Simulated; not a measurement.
# FeP: one candidate structure

Aim: relax FeP from this start, AuCd (B19) type (Pmma, No. 51), and see where it ends.

Computed with an electronic-structure code (DFT PBE, scalar-relativistic, plane waves, PAW, unless a step's input says otherwise).

## (1) The structure to begin with

It takes space group Pmma (No. 51, orthorhombic). The conventional cell has a = 4.103 Å, b = 2.715 Å, c = 4.189 Å, α = 90.00°, β = 90.00°, γ = 90.00°. Around Fe (site symmetry mm2) lie 8 P at 2.49 to 2.52 Å and 4 Fe at 2.58 to 2.72 Å. P (site symmetry mm2) is surrounded by 8 Fe at 2.49 to 2.52 Å and 2 P at 2.59 Å.

As a file:

```
CELL_PARAMETERS angstrom
4.10284 0.00000 0.00000
0.00000 2.71512 0.00000
0.00000 0.00000 4.18904
ATOMIC_POSITIONS crystal
Fe 0.75000 0.00000 0.68700
Fe 0.25000 0.00000 0.31300
P 0.75000 0.50000 0.18800
P 0.25000 0.50000 0.81200
```

## (2) A first look at the start

The input, input.yaml:

```yaml
crystal:
  lattice:
    - [4.1028448278, 0.0, 0.0]
    - [0.0, 2.7151179008, 0.0]
    - [0.0, 0.0, 4.1890390469]
  atoms:
    - { symbol: Fe, position: [0.75, 0.0, 0.687], spin: 4.0 }
    - { symbol: Fe, position: [0.25, 0.0, 0.313], spin: 4.0 }
    - { symbol: P, position: [0.75, 0.5, 0.188] }
    - { symbol: P, position: [0.25, 0.5, 0.812] }
basis:
  ecutwfc: 420
kpoints:
  mp_grid: { grid: [4, 6, 4] }
hamiltonian:
  xc: pbe
scf:
  occupations: { method: gaussian, width: 0.1 }
  lower_state_search: "off"
output:
  forces: true
  stress: true
  eigenvalues: true
  populations: true
magnetization:
  spin_polarized: true
```

On the command line:

```console
$ dft run input.yaml --threads 1 --pin off --max-ram 2560MiB --backend cpu --events-out ev --progress --plain --runs-dir out
```

Standard output, shortened:

```text
[...]
SCF converged after 13 iterations
Magnetization: 2.3662 μB (22.1831 up, 19.8169 down)
Absolute magnetization: 2.8032 μB (∫|ρ↑−ρ↓|, with the PAW one-centre terms)
Spin contamination: 0.0764 ħ² per cell (⟨S²⟩ above its minimum at these occupations)
Per-site moments (μB) at R_I (Å): [(1.2771217916881799, 1.0281472790445882), (1.2771217916881799, 1.0281472790445882), (-0.054775493951325034, 1.0281472790445882), (-0.054775493951325076, 1.0281472790445882)]
Free energy (F): -10472.208265 eV
[...]
E sigma→0 (E₀):  -10472.199100 eV
Entropy (-TS):   -0.018329 eV (-4.582 meV/atom)
Fermi energy:    16.576612 eV
[...]
--- Forces (eV/Å), atoms counted from 1 ---
  atom   1  Fe     0.00000000     0.00000000     1.05902770
  atom   2  Fe     0.00000000     0.00000000    -1.05902770
  atom   3  P      0.00000000     0.00000000     1.28084370
  atom   4  P      0.00000000     0.00000000    -1.28084370
[...]
--- Stress (GPa, compression-positive) ---
       -3.916435       0.000000       0.000000
        0.000000      -5.346000       0.000000
        0.000000       0.000000     -13.636704
  P = ⅓ Tr σ = -7.6330 GPa (-76.330 kbar)
--- Band table (eV; the first three rows and the last of 72) ---
[...]
--- Löwdin populations: 4 sites ---
  site symbol       q [e]    m [muB]
     0     Fe     15.6756     1.2745
     1     Fe     15.6756     1.2745
     2      P      5.0389    -0.0605
     3      P      5.0389    -0.0605
  spilling = 0.013594 (of n_electrons = 42.000000)
```

Run time: 9.4 s. Hardware: 1 thread of Arm Neoverse V2, shared host; peak memory 0.35 GiB.

Site by site:

| atom | moment in the atom's sphere (μB) | Löwdin electrons |
| --- | --- | --- |
| Fe1 | 1.28 | 15.68 |
| Fe2 | 1.28 | 15.68 |
| P3 | -0.05 | 5.04 |
| P4 | -0.05 | 5.04 |

The Löwdin counts miss 0.57 of the 42 electrons, which the atomic orbitals do not span, so they are no charges.

From the probe: pressure -7.6 GPa, largest force 1.28 eV/Å, gap on this mesh none (metal). Stress or forces are large, so a loose relaxation on a coarse mesh comes first.

## (3) A loose first relaxation

Changes to input.yaml since step 2:

```diff
@@ -6,4 +6,4 @@
   atoms:
-    - { symbol: Fe, position: [0.75, 0.0, 0.687], spin: 4.0 }
-    - { symbol: Fe, position: [0.25, 0.0, 0.313], spin: 4.0 }
+    - { symbol: Fe, position: [0.75, 0.0, 0.687], spin: 1.4 }
+    - { symbol: Fe, position: [0.25, 0.0, 0.313], spin: 1.4 }
     - { symbol: P, position: [0.75, 0.5, 0.188] }
@@ -26 +26,6 @@
   spin_polarized: true
+relax:
+  adjacent_minimum: "off"
+  f_tol: 0.04
+  max_steps: 70
+  cell: { stress_tol: 0.4 }
```

On the command line:

```console
$ dft run input.yaml --threads 1 --pin off --max-ram 2560MiB --backend cpu --events-out ev --progress --plain --runs-dir out
```

Standard output:

```text
Warning: RAYON_NUM_THREADS=1 ignored (pool sized by the plan → 1); use --threads N
Engine: dft, aarch64-unknown-linux-gnu
Pseudopotentials: kind: paw
Pseudopotential: Fe, paw, valence charge 16, recommended cutoff 420 eV (normal), Fe.paw
Pseudopotential: P, paw, valence charge 5, recommended cutoff 420 eV (normal), P.paw
Functional definition: PBE
  parameter kappa = 0.804
  parameter beta = 0.06672455060314922
  exchange = pbe_x(kappa = kappa, mu = beta*pi^2/3)
  correlation = pbe_c(beta = beta)
Crystal: 4 atoms, lattice volume = 46.665 Å³
Basis set: ecut = 420 eV, 929 PW (Γ), exchange–correlation on 60×40×60 points (8 copies of the dense FFT grid, shifted against one another)
Bands: 27, of which v1, the nominal top of the filled ones, is band 21 counted from 1 (20 counted from 0)
Symmetry: 8 space group operations
Space group: Pmma (ITA 51), of the structure as read, at distance tolerance 3.6e-5 Å
Magnetic group: BNS 51.289 (UNI 387), of the structure as read, at distance tolerance 3.6e-5 Å
k-points: 36 of 96
Non-local potential: Fe, projectors of the file, l = 0: 3, l = 1: 2, l = 2: 3, l = 3: 1
Non-local potential: P, projectors of the file, l = 0: 2, l = 1: 2, l = 2: 2
PAW form: soft (Blöchl's): semilocal exchange-correlation on the pseudo side does not see the compensation charge
PAW one-centre angular grid: Fe, 590 points (default); XC on 64 Gauss nodes
PAW one-centre angular grid: P, 110 points (default); XC on 64 Gauss nodes
Initial density: superposition of atomic densities (chi_scale 0.1, normalization cell)
Starting moments: Σ|m| = 2.8 μB on 2 of 4 sites
Initial wavefunctions: pseudopotential atomic-orbital guess
Functional: x = pbe(κ = 0.804, μ = 0.2195149727645171), c = pbe(β = 0.06672455060314922)
SCF iter   1: F=—  HF=-10473.043745 eV  |F-HF|=—  |Δ(HF+E_count)|=         —  Δρ=5.20e-2 (↑4.00e-2 ↓5.20e-2)  dr2=5.84e0  dr2_m=5.84e-2  M=2.202 μB ∫|m|=2.414 μB  β_m=0.30  ethr=3.10e-3  ⟨swp⟩=5.2  Hψ=7749  notcnv=0
preconditioner: auto → Kerker (q_TF=auto, 2.681 Å⁻¹)  [metal: Δε(μ)=0.007 eV  Ē_g=6.665 eV  σ=0.100 eV  W_gap=0.04  n_scr=10 (ndim 8)  ℏωp=27.7 eV  f_vac=0.000  D(μ)=2.67/eV (n_scr^D=30)]
spin=Collinear: Kerker preconditioning applied to the charge; magnetization (m = ρ↑ − ρ↓) channel mixes plain (no charge-response kernel on spin).
SCF iter   2: F=—  HF=-10472.458359 eV  |F-HF|=—  |Δ(HF+E_count)|=   5.85e-1  Δρ=3.50e-2 (↑3.50e-2 ↓2.65e-2)  dr2=9.32e-1  dr2_m=2.61e-2  M=2.240 μB ∫|m|=2.491 μB  β_m=0.30  ethr=3.10e-3  ⟨swp⟩=2.5  Hψ=3517  notcnv=0  defer=81
SCF iter   3: F=—  HF=-10472.332248 eV  |F-HF|=—  |Δ(HF+E_count)|=   1.26e-1  Δρ=1.50e-2 (↑1.50e-2 ↓1.29e-2)  dr2=4.39e-1  dr2_m=1.29e-2  M=2.210 μB ∫|m|=2.498 μB  β_m=0.30  ethr=2.22e-3  ⟨swp⟩=2.4  Hψ=3081  notcnv=0  defer=73
SCF iter   4: F=—  HF=-10472.203023 eV  |F-HF|=—  |Δ(HF+E_count)|=   1.29e-1  Δρ=4.98e-3 (↑3.81e-3 ↓4.98e-3)  dr2=1.48e-2  dr2_m=4.47e-3  M=2.258 μB ∫|m|=2.573 μB  β_m=1.00  ethr=1.05e-3  ⟨swp⟩=2.0  Hψ=3191  notcnv=0  defer=73
SCF iter   5: F=—  HF=-10472.206806 eV  |F-HF|=—  |Δ(HF+E_count)|=   3.78e-3  Δρ=2.94e-3 (↑1.75e-3 ↓2.94e-3)  dr2=5.90e-3  dr2_m=8.26e-4  M=2.247 μB ∫|m|=2.631 μB  β_m=1.00  ethr=3.52e-5  ⟨swp⟩=2.4  Hψ=3223  notcnv=0  defer=68
SCF iter   6: F=—  HF=-10472.204811 eV  |F-HF|=—  |Δ(HF+E_count)|=   1.99e-3  Δρ=1.47e-3 (↑1.47e-3 ↓6.82e-4)  dr2=1.33e-3  dr2_m=1.40e-4  M=2.247 μB ∫|m|=2.650 μB  β_m=1.00  ethr=1.41e-5  ⟨swp⟩=2.1  Hψ=2781  notcnv=0  defer=68
SCF iter   7: F=—  HF=-10472.205961 eV  |F-HF|=—  |Δ(HF+E_count)|=   1.15e-3  Δρ=9.94e-4 (↑9.94e-4 ↓2.90e-4)  dr2=4.11e-4  dr2_m=9.55e-5  M=2.253 μB ∫|m|=2.662 μB  β_m=0.30  ethr=3.17e-6  ⟨swp⟩=1.2  Hψ=1966  notcnv=0  defer=68
Mixer restart at iter 7: flushing history
spin-set hold released at iteration 7 (site moments contracting): the magnetisation degrees of freedom join the quasi-Newton model from the next iteration; the mixer history was flushed
SCF iter   8: F=—  HF=-10472.206879 eV  |F-HF|=—  |Δ(HF+E_count)|=   9.17e-4  Δρ=8.47e-4 (↑8.47e-4 ↓4.86e-4)  dr2=7.98e-5  dr2_m=1.72e-4  M=2.259 μB ∫|m|=2.670 μB  β_m=0.65  ethr=9.79e-7  ⟨swp⟩=1.3  Hψ=1953  notcnv=0  defer=68
SCF iter   9: F=—  HF=-10472.208129 eV  |F-HF|=—  |Δ(HF+E_count)|=   1.25e-3  Δρ=1.87e-3 (↑1.87e-3 ↓2.86e-4)  dr2=1.54e-3  dr2_m=3.29e-4  M=2.281 μB ∫|m|=2.698 μB  β_m=0.67  ethr=1.90e-7  ⟨swp⟩=2.1  Hψ=3436  notcnv=0  defer=68
SCF iter  10: F=—  HF=-10472.208105 eV  |F-HF|=—  |Δ(HF+E_count)|=   2.32e-5  Δρ=1.54e-3 (↑2.81e-4 ↓1.54e-3)  dr2=8.71e-4  dr2_m=2.98e-4  M=2.295 μB ∫|m|=2.713 μB  β_m=0.34  ethr=1.90e-7  ⟨swp⟩=2.3  Hψ=3465  notcnv=0  defer=68
SCF iter  11: F=—  HF=-10472.208121 eV  |F-HF|=—  |Δ(HF+E_count)|=   1.53e-5  Δρ=8.74e-4 (↑4.22e-4 ↓8.74e-4)  dr2=1.14e-4  dr2_m=1.73e-4  M=2.307 μB ∫|m|=2.729 μB  β_m=0.67  ethr=1.90e-7  ⟨swp⟩=2.4  Hψ=2908  notcnv=0  defer=68
SCF iter  12: F=—  HF=-10472.208249 eV  |F-HF|=—  |Δ(HF+E_count)|=   1.28e-4  Δρ=3.31e-4 (↑3.31e-4 ↓1.09e-4)  dr2=2.11e-5  dr2_m=1.90e-5  M=2.345 μB ∫|m|=2.777 μB  β_m=0.73  ethr=1.90e-7  ⟨swp⟩=2.0  Hψ=3063  notcnv=0  defer=68
SCF iter  13: F=—  HF=-10472.208263 eV  |F-HF|=—  |Δ(HF+E_count)|=   1.42e-5  Δρ=9.56e-5 (↑9.56e-5 ↓5.99e-5)  dr2=3.32e-6  dr2_m=1.68e-6  M=2.361 μB ∫|m|=2.796 μB  β_m=0.87  ethr=5.02e-8  ⟨swp⟩=2.0  Hψ=2906  notcnv=0  defer=68
SCF iter  14: F=—  HF=-10472.208265 eV  |F-HF|=—  |Δ(HF+E_count)|=   1.88e-6  Δρ=4.99e-5 (↑3.20e-5 ↓4.99e-5)  dr2=2.41e-6  dr2_m=1.36e-7  M=2.365 μB ∫|m|=2.802 μB  β_m=0.93  ethr=7.90e-9  ⟨swp⟩=2.3  Hψ=3355  notcnv=0  defer=68
SCF iter  15: F=—  HF=-10472.208265 eV  |F-HF|=—  |Δ(HF+E_count)|=   4.53e-9  Δρ=1.71e-5 (↑9.94e-6 ↓1.71e-5)  dr2=2.24e-7  dr2_m=2.01e-8  M=2.366 μB ∫|m|=2.802 μB  β_m=0.92  ethr=5.73e-9  ⟨swp⟩=1.5  Hψ=2058  notcnv=0  defer=68
SCF iter  16: F=-10472.208265 eV  HF=-10472.208265 eV  |F-HF|=6.06e-10  |Δ(HF+E_count)|=   4.05e-9  Δρ=2.93e-6 (↑1.78e-6 ↓2.93e-6)  dr2=1.30e-9  dr2_m=1.54e-9  M=2.366 μB ∫|m|=2.803 μB  ethr=2.38e-10  ⟨swp⟩=7.5  Hψ=7588  notcnv=0
SCF 1 converged in 16 iterations: F = -10472.208265 eV  dr2 = 1.30e-9
relax step   1: F+E_penalty+E_count = -10472.20826495 eV  Δ(F+E_penalty+E_count) = +0.000e0 eV  max|allowed force component| = 1.281e0 eV/Å  Δτ_max = 0.0000 Å  P = -7.634 GPa  Ω = 46.665 Å³  (16 SCF iters, dr2 threshold 1.00e-7 eV, accepted)
[... 24 lines left out ...]
relax step   2: F+E_penalty+E_count = -10472.70387978 eV  Δ(F+E_penalty+E_count) = -4.956e-1 eV  max|allowed force component| = 8.673e-1 eV/Å  Δτ_max = 0.1049 Å  P = -7.893 GPa  Ω = 45.537 Å³  energy of the carried Pulay correction = +4.066e-4 eV  (13 SCF iters, dr2 threshold 4.00e-7 eV, accepted)
[... 17 lines left out ...]
relax step   3: F+E_penalty+E_count = -10473.07447243 eV  Δ(F+E_penalty+E_count) = -3.706e-1 eV  max|allowed force component| = 2.150e-1 eV/Å  Δτ_max = 0.1809 Å  P = +8.022 GPa  Ω = 41.470 Å³  energy of the carried Pulay correction = +1.959e-3 eV  (10 SCF iters, dr2 threshold 4.00e-7 eV, accepted)
[... 14 lines left out ...]
relax step   4: F+E_penalty+E_count = -10473.11103805 eV  Δ(F+E_penalty+E_count) = -3.657e-2 eV  max|allowed force component| = 5.837e-2 eV/Å  Δτ_max = 0.0181 Å  P = -2.566 GPa  Ω = 43.419 Å³  energy of the carried Pulay correction = +1.198e-3 eV  (7 SCF iters, dr2 threshold 4.00e-7 eV, accepted)
[... 12 lines left out ...]
relax step   5: F+E_penalty+E_count = -10473.11738034 eV  Δ(F+E_penalty+E_count) = -6.342e-3 eV  max|allowed force component| = 4.047e-3 eV/Å  Δτ_max = 0.0093 Å  P = +0.054 GPa  Ω = 42.877 Å³  energy of the carried Pulay correction = +1.406e-3 eV  (7 SCF iters, dr2 threshold 4.00e-7 eV, accepted)
[... 12 lines left out ...]
relax step   6: F+E_penalty+E_count = -10473.11612312 eV  Δ(F+E_penalty+E_count) = +1.257e-3 eV  max|allowed force component| = 4.053e-3 eV/Å  Δτ_max = 0.0000 Å  P = +0.070 GPa  Ω = 42.877 Å³  stress off target by 3.57e-1 GPa  SCF on the basis re-selected at this cell (its energy is not comparable with the rows above)  (6 SCF iters)
basis re-selected at this cell: Δ(F+E_penalty+E_count) = +1.257e-3 eV, ΔP = +0.016 GPa vs the last step (what re-selecting the basis moved, of the pressure what is left beyond the Pulay correction that the steps carried, after the strain that the cell walked since its last selection, with what the two solves' SCF thresholds leave and, on support functions, any second-order correction that the steps lacked; it is no measure of the basis error at this ecutwfc). The dense FFT grid was sized anew with the basis: this SCF ran on 27×20×27 points, the steps before it on 30×20×30, so part of this shift can come from that change (see relax.cell in the input reference). This SCF's stress stands 3.57e-1 GPa from its target on what of the cell is left free (relax.cell.stress_tol is 4.00e-1 GPa) and its largest allowed force component is 4.05e-3 eV/Å (relax.f_tol is 4.00e-2 eV/Å): within both
SCF converged after 6 iterations
Magnetization: 1.6273 μB (21.8137 up, 20.1863 down)
Absolute magnetization: 1.8702 μB (∫|ρ↑−ρ↓|, with the PAW one-centre terms)
Spin contamination: 0.0426 ħ² per cell (⟨S²⟩ above its minimum at these occupations)
Per-site moments (μB) at R_I (Å): [(0.8667988276181964, 0.991822248776121), (0.8667988276181964, 0.991822248776121), (-0.01907419930363849, 0.991822248776121), (-0.019074199303638417, 0.991822248776121)]
Free energy (F): -10473.116123 eV
Harris-Foulkes:  -10473.116123 eV  (|F-HF|=5.06e-10)
Internal energy: -10473.108181 eV  (E = F + TS)
E sigma→0 (E₀):  -10473.112152 eV
Entropy (-TS):   -0.007942 eV (-1.986 meV/atom)
Fermi energy:    18.287802 eV
--- Per-component energies (eV) ---
  E_band       = -333.448492
  E_kinetic    = 863.421986
  E_local      = -4952.930047  (includes V_loc(G=0)·N_el)
  E_nonlocal   = 497.705028
  E_hartree    = 2152.043239
  E_xc         = -366.057231
  E_vxc        = -435.252428  (∫ρ·V_xc dr)
  E_paw        = -3869.534107  (= ΣΔE_a)
  E_vpaw       = -610.483051  (= ΣTr[D̂ρ^β])
  E_aug_tail   = 0.001511  (compensation charges beyond the density's cutoff)
  E_ewald      = -4797.758561
  E_smearing   = -0.007942  (= −TS)
  E_closure    = -0.000000  (closes the sum)
  Σ components = -10473.116123   (vs F -10473.116123, Δ=0.00e0)
--- Forces (eV/Å), atoms counted from 1 ---
  atom   1  Fe     0.00000000     0.00000000    -0.00153671
  atom   2  Fe     0.00000000     0.00000000     0.00153671
  atom   3  P      0.00000000     0.00000000     0.00405289
  atom   4  P      0.00000000     0.00000000    -0.00405289
  max |Σ_I F_I| component: 0.00e0 eV/Å
--- Stress (GPa, compression-positive) ---
        0.356519       0.000000       0.000000
        0.000000      -0.159582       0.000000
        0.000000       0.000000       0.011568
  P = ⅓ Tr σ = 0.0695 GPa (0.695 kbar)
--- Band table (eV; the first three rows and the last of 72) ---
  k-point 0 ↑: bands = ["-69.1001", "-69.0850", "-35.2317", "-35.2310", "-35.1732", "-35.1572", "-35.1505", "-35.1494", "2.3516", "7.3488", "11.9029", "11.9243", "14.3611", "14.3699", "14.3888", "16.4485", "16.4512", "17.3939", "17.4012", "17.4224", "17.8811", "19.0423", "19.0545", "19.0627", "19.0786", "20.7273", "22.5085"]
[... 3 lines left out ...]
--- Relaxed structure (5 steps of the walk, 5 accepted, 1 SCFs on fresh bases) ---
  F+E_penalty+E_count = -10473.11612312 eV   max|allowed force component| = 4.053e-3 eV/Å   (the final SCF, on the basis selected at the relaxed cell)
  cell:  # Å, volume = 42.8772 Å³
    - [3.925673727003263, 0.0, 0.0]
    - [0.0, 2.7774053049271514, 0.0]
    - [0.0, 0.0, 3.9325384158496632]
  atoms:
    - { symbol: Fe, position: [0.75, 0.0, 0.7500238808385605] }
    - { symbol: Fe, position: [0.25, 0.0, 0.24997611916143955] }
    - { symbol: P, position: [0.75, 0.49999999999999994, 0.24984779431749438] }
    - { symbol: P, position: [0.25, 0.49999999999999994, 0.7501522056825056] }
--- Löwdin populations: 4 sites ---
  site symbol       q [e]    m [muB]
     0     Fe     15.7727     0.8456
     1     Fe     15.7727     0.8456
     2      P      4.9124     0.0050
     3      P      4.9124     0.0050
  spilling = 0.014995 (of n_electrons = 42.000000)
```

It took 43 s on 1 thread of Arm Neoverse V2, shared host; peak memory 0.37 GiB.

Step by step:

| step | E - E(step 1) (eV/cell) | largest force component (eV/Å) | pressure (GPa) | volume (Å³) |
| --- | --- | --- | --- | --- |
| 1 | 0.0000 | 1.2809 | -7.63 | 46.66 |
| 2 | -0.4956 | 0.8673 | -7.89 | 45.54 |
| 3 | -0.8662 | 0.2150 | 8.02 | 41.47 |
| 4 | -0.9028 | 0.0584 | -2.57 | 43.42 |
| 5 | -0.9091 | 0.0040 | 0.05 | 42.88 |
| 6 | -0.9079 | 0.0041 | 0.07 | 42.88 |

Step 1 is the start. Step 6 repeats the geometry before it on a plane-wave basis chosen anew for that cell, so its energy need not be comparable with the rows above.

|  | before | after | change |
| --- | --- | --- | --- |
| a (Å) | 4.103 | 3.926 | -4.3 % |
| b (Å) | 2.715 | 2.777 | +2.3 % |
| c (Å) | 4.189 | 3.933 | -6.1 % |
| volume (Å³/atom) | 11.67 | 10.72 | -8.1 % |
| shortest distance (Å) | 2.492 | 2.404 | -3.5 % |
| space group (0.01 Å) | Pmma | Pm-3m | changed |

The run keeps the 8 symmetry operations of the start, so it could not have lowered the symmetry.

Per atom:

| atom | moment in the atom's sphere (μB) | Löwdin electrons |
| --- | --- | --- |
| Fe1 | 0.87 | 15.77 |
| Fe2 | 0.87 | 15.77 |
| P3 | -0.02 | 4.91 |
| P4 | -0.02 | 4.91 |

The Löwdin counts miss 0.63 of the 42 electrons, which the atomic orbitals do not span, so they are no charges.

(Part 1 of 2 ends here.)
